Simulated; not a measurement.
# C2H6OSSi: vertical energies of changing the electron count

Aim: vertical energies of changing the electron count, for C2H6OSSi, run from a script.

Computed with the Python package of the program. Level of theory: CAM-B3LYP/def2-SVPD.

### 1 The structure

Bond lengths: C1–C2 1.289 Å, C2–O3 1.384 Å, C2–S4 1.781 Å, S4–Si5 2.177 Å, C1–H6 1.151 Å, C1–H7 1.075 Å, O3–H8 1.039 Å, Si5–H9 1.424 Å, Si5–H10 1.500 Å, Si5–H11 1.520 Å. Angles: C1–C2–O3 120.7°, C1–C2–S4 122.6°, O3–C2–S4 116.6°, C2–C1–H6 118.7°, C2–C1–H7 126.4°, H6–C1–H7 114.6°, C2–O3–H8 101.7°, C2–S4–Si5 101.5°, S4–Si5–H9 110.7°, S4–Si5–H10 106.9°, S4–Si5–H11 110.1°, H9–Si5–H10 110.8°, H9–Si5–H11 110.5°, H10–Si5–H11 107.7°.

No structure file is read: the coordinates are typed or built in the script.

### 2 The code

ip_c2h6ossi.py

```python
import dft as az


def total_energy(molecule, charge=0, unpaired=0):
    calc = molecule.calculation().basis(gaussian="def2-SVPD").functional("cam_b3lyp")
    if charge:
        calc = calc.charge(charge)
    if unpaired:
        calc = calc.spin("collinear", total=unpaired)
    return calc.run().report["free_energy_ev"]

geometry_ang = [
    ("C", (-1.285, 1.1742, 0.1116)),
    ("C", (-0.2397, 0.938, -0.6055)),
    ("O", (-0.2699, 1.1155, -1.9777)),
    ("S", (1.3258, 0.4719, 0.1033)),
    ("Si", (0.9002, -1.5454, 0.8025)),
    ("H", (-2.234, 1.5679, -0.4077)),
    ("H", (-1.3417, 1.1469, 1.1847)),
    ("H", (0.7358, 1.0246, -2.2234)),
    ("H", (0.5504, -2.3923, -0.2872)),
    ("H", (2.1401, -2.0411, 1.4861)),
    ("H", (-0.2165, -1.5172, 1.8339)),
]
geometry = az.Crystal.molecule()
for symbol, xyz in geometry_ang:
    geometry = geometry.atom(symbol, xyz)

parent = total_energy(geometry, 0, 0)
cation = total_energy(geometry, 1, 1)
print(f"E(N)   = {parent:.5f} eV")
print(f"E(N-1) = {cation:.5f} eV  (1 unpaired)")
print(f"vertical ionisation energy {cation - parent:.3f} eV")
anion = total_energy(geometry, -1, 1)
print(f"E(N+1) = {anion:.5f} eV  (1 unpaired)")
print(f"vertical electron affinity {parent - anion:.3f} eV" + ("" if anion < parent else " (unbound in this basis)"))
print(f"fundamental gap IP - EA = {cation + anion - 2 * parent:.3f} eV")
```

### 3 What the engine is handed

The package turns the script's settings into the engine's input (first run):

```yaml
crystal:
  periodic: [false, false, false]
  atoms:
    - { symbol: C, position_ang: [-1.285, 1.1742, 0.1116] }
    - { symbol: C, position_ang: [-0.2397, 0.938, -0.6055] }
    - { symbol: O, position_ang: [-0.2699, 1.1155, -1.9777] }
    - { symbol: S, position_ang: [1.3258, 0.4719, 0.1033] }
    - { symbol: Si, position_ang: [0.9002, -1.5454, 0.8025] }
    - { symbol: H, position_ang: [-2.234, 1.5679, -0.4077] }
    - { symbol: H, position_ang: [-1.3417, 1.1469, 1.1847] }
    - { symbol: H, position_ang: [0.7358, 1.0246, -2.2234] }
    - { symbol: H, position_ang: [0.5504, -2.3923, -0.2872] }
    - { symbol: H, position_ang: [2.1401, -2.0411, 1.4861] }
    - { symbol: H, position_ang: [-0.2165, -1.5172, 1.8339] }
basis:
  gaussian:
    orbitals: def2-SVPD
hamiltonian:
  xc: cam_b3lyp
```

### 4 Running it

Command:

```
$ python ip_c2h6ossi.py
```

What it wrote:

```text
E(N)   = -22920.99029 eV
E(N-1) = -22911.90824 eV  (1 unpaired)
vertical ionisation energy 9.082 eV
E(N+1) = -22919.95245 eV  (1 unpaired)
vertical electron affinity -1.038 eV (unbound in this basis)
fundamental gap IP - EA = 10.120 eV
```

Wall time 91 s (1 thread of Arm Neoverse V1, shared host); peak memory 0.79 GiB.

### 5 Inputs of later runs

The engine's inputs for the other runs:

Run 2, against run 1:

```diff
@@ -19,0 +20,4 @@
+magnetization:
+  spin_polarized: true
+  initial_magnetization: 1.0
+total_charge: 1.0
```

Run 3, against run 1:

```diff
@@ -19,0 +20,4 @@
+magnetization:
+  spin_polarized: true
+  initial_magnetization: 1.0
+total_charge: -1.0
```

### 6 What each run gave

The 3 runs, in the order started:

```csv
run,system,unpaired or total moment,energy (eV),<S²>,SCF cycles,CPU time (s)
1,C2H6OSSi,not set,-22920.9903,0.00,17,8.9
2,"C2H6OSSi, charge +1",1,-22911.9082,0.76,32,28
3,"C2H6OSSi, charge -1",1,-22919.9525,0.75,55,54
```

Totals carry meaning only in balanced differences at one level of theory.

### 7 Summary of results

| quantity | value |
| --- | --- |
| vertical ionisation energy | 9.082 eV |
| vertical electron affinity | -1.038 eV |
| runs compared | 3 |

**Reading.** The ionisation energy is a difference of two total energies at the neutral geometry. The added electron isn't bound in this basis, so the negative affinity reflects the basis as much as the molecule. At this unrelaxed geometry removing an electron costs 9.08 eV and an added one is unbound in this basis (by 1.04 eV). The geometry is a force-field or estimated start, not a minimum of this method, and the basis set is short of its limit. All parts are taken at fixed geometry, without zero-point energy. At an unrelaxed start these energies can be a whole eV from those at the minimum, and a small affinity can change sign. A negative electron affinity means that the anion is unbound here; its size hangs on the basis and tends to about zero as the basis grows, and so does its part in any gap built on it.
